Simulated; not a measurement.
# LiAl6As6: the cost of one run

Program: an electronic-structure code. Level of theory: DFT PBE, scalar-relativistic, plane waves, PAW. These are calculated values, not measurements.

2 further runs of the same task are left out: 2 set aside as unsound or not needed.

## (1) The system as given

Symmetry: P6_3mc, No. 186, hexagonal system. Conventional cell: a = 4.042 Å, b = 4.042 Å, c = 6.641 Å, α = 90.00°, β = 90.00°, γ = 120.00°. Around Al (site symmetry 3m) lie 4 As at 2.48 to 2.49 Å. As (site symmetry 3m) has 4 Al at 2.48 to 2.49 Å as nearest neighbours.

Coordinates:

```xyz
4
Lattice="4.0417 0.0000 0.0000 -2.0208 3.5002 0.0000 0.0000 0.0000 6.6412" Properties=species:S:1:pos:R:3 pbc="T T T"
Al    0.0000    2.3334    0.0046
Al    2.0208    1.1667    3.3252
As    0.0000    2.3334    2.4925
As    2.0208    1.1667    5.8130
```

It goes back to an entry of the Materials Project, which need not be the stable form.

This cell was relaxed beforehand with the same method: volume 23.49 Å³/atom, gap on the mesh 1.70 eV.

## (2) Relaxing the first end

The supercell's rows are 0 0 1; 1 -1 0; 1 2 0 in vectors of the relaxed cell. Atom 13 is the Li that will move.

input.yaml

```yaml
crystal:
  lattice:
    - [0.0, 0.0, 6.6411715153]
    - [6.0624807897, -3.5001749159, 0.0]
    - [0.0, 7.0003498318, 0.0]
  atoms:
    - { symbol: Al, position: [0.0006951204, 0.0, 0.3333333333] }
    - { symbol: Al, position: [0.0006951204, 0.6666666667, 0.6666666667] }
    - { symbol: Al, position: [0.0006951204, 0.3333333333, 1.0] }
    - { symbol: Al, position: [0.5006951204, 0.3333333333, 0.3333333333] }
    - { symbol: Al, position: [0.5006951204, 0.0, 0.6666666667] }
    - { symbol: Al, position: [0.5006951204, 0.6666666667, 1.0] }
    - { symbol: As, position: [0.3753048796, 0.0, 0.3333333333] }
    - { symbol: As, position: [0.3753048796, 0.6666666667, 0.6666666667] }
    - { symbol: As, position: [0.3753048796, 0.3333333333, 1.0] }
    - { symbol: As, position: [0.8753048796, 0.3333333333, 0.3333333333] }
    - { symbol: As, position: [0.8753048796, 0.0, 0.6666666667] }
    - { symbol: As, position: [0.8753048796, 0.6666666667, 1.0] }
    - { symbol: Li, position: [0.4302878087, 0.022994739, 0.0023078597], spin: 1.0 }
basis:
  ecutwfc: 420
  xc_grid: 2
kpoints:
  mp_grid: { grid: [2, 3, 3], shift: [0.5, 0.0, 0.0] }
hamiltonian:
  xc: pbe
scf:
  occupations: { method: gaussian, width: 0.02 }
output:
  forces: true
  stress: false
  eigenvalues: true
  populations: true
  write_density: true
  write_potential: true
  elf: true
  volumetric_format: npy
magnetization:
  spin_polarized: true
relax:
  adjacent_minimum: "off"
  f_tol: 0.02
  max_steps: 60
```

On the command line:

```console
$ dft run input.yaml --threads 4 --pin off --max-ram 10240MiB --backend cpu --events-out ev --progress --plain --runs-dir out
```

**Question.** How long does this run take on 4 threads of Intel Xeon 6975P-C (Granite Rapids), shared host, and how much memory does it need?

About 2.7 min, with a peak of 0.9 GiB.
